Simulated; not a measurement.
**Li3As: a single-point run**

The task is a single-point run on Li3As. The structure is shown as the input types it. The cell is built on a prototype (BiF3 type) and needn't be the phase found in nature.

Method: density functional or hybrid calculation with the settings of its input, plane waves (as first typed).

## Step 1: The starting structure

It takes space group Fm-3m (No. 225, cubic). The conventional cell has a = 6.108 Å, b = 6.108 Å, c = 6.108 Å, α = 90.00°, β = 90.00°, γ = 90.00°. Li (site symmetry -43m) has 4 Li at 2.64 Å and 4 As at 2.64 Å as nearest neighbours. Li (site symmetry m-3m) has 8 Li at 2.64 Å as nearest neighbours. As (site symmetry m-3m) has 8 Li at 2.64 Å as nearest neighbours.

Structure file:

```
CELL_PARAMETERS angstrom
0.00000 3.05386 3.05386
3.05386 0.00000 3.05386
3.05386 3.05386 0.00000
ATOMIC_POSITIONS crystal
Li 0.25000 0.25000 0.25000
Li 0.75000 0.75000 0.75000
Li 0.50000 0.50000 0.50000
As 0.00000 0.00000 0.00000
```

## Step 2: The run

Input file input.yaml:

```yaml
crystal:
  lattice:
    - [0.0, 3.0538566282, 3.0538566282]
    - [3.0538566282, 0.0, 3.0538566282]
    - [3.0538566282, 3.0538566282, 0.0]
  atoms:
    - { symbol: Li, position: [0.25, 0.25, 0.25] }
    - { symbol: Li, position: [0.75, 0.75, 0.75] }
    - { symbol: Li, position: [0.5, 0.5, 0.5] }
    - { symbol: As, position: [0.0, 0.0, 0.0] }
kpoints:
  mp_grid: { grid: [6, 6, 6] }
hamiltonian:
  xc: pbe
scf:
  occupations: { method: fixed }
  n_extra_bands: 5
  max_iter: 58
output:
  forces: true
  stress: true
  eigenvalues: true
basis:
  ecutwfc: 80
```

Command:

```sh
> dft run input.yaml --threads 4 --pin off --max-ram 3686MiB --backend cpu --events-out ev --progress --plain --runs-dir out
```

What happens when this is run?

The run converged and reported no error, with warnings (cutoff below recommended). Its log warns: «basis.ecutwfc = 80 eV is below the records' recommended 420 eV ...»

Look at the input: basis.ecutwfc is 80. With so few plane waves the basis is incomplete by a wide margin. The potentials' recommended cutoff is 420 eV.

The test: delete basis.ecutwfc (the default then holds).

Timing: the run behind this (4 atoms in its input) took 0.26 s of wall time on 4 threads of Arm Neoverse V1. The host was shared, so the time is rough. The program was a development build.
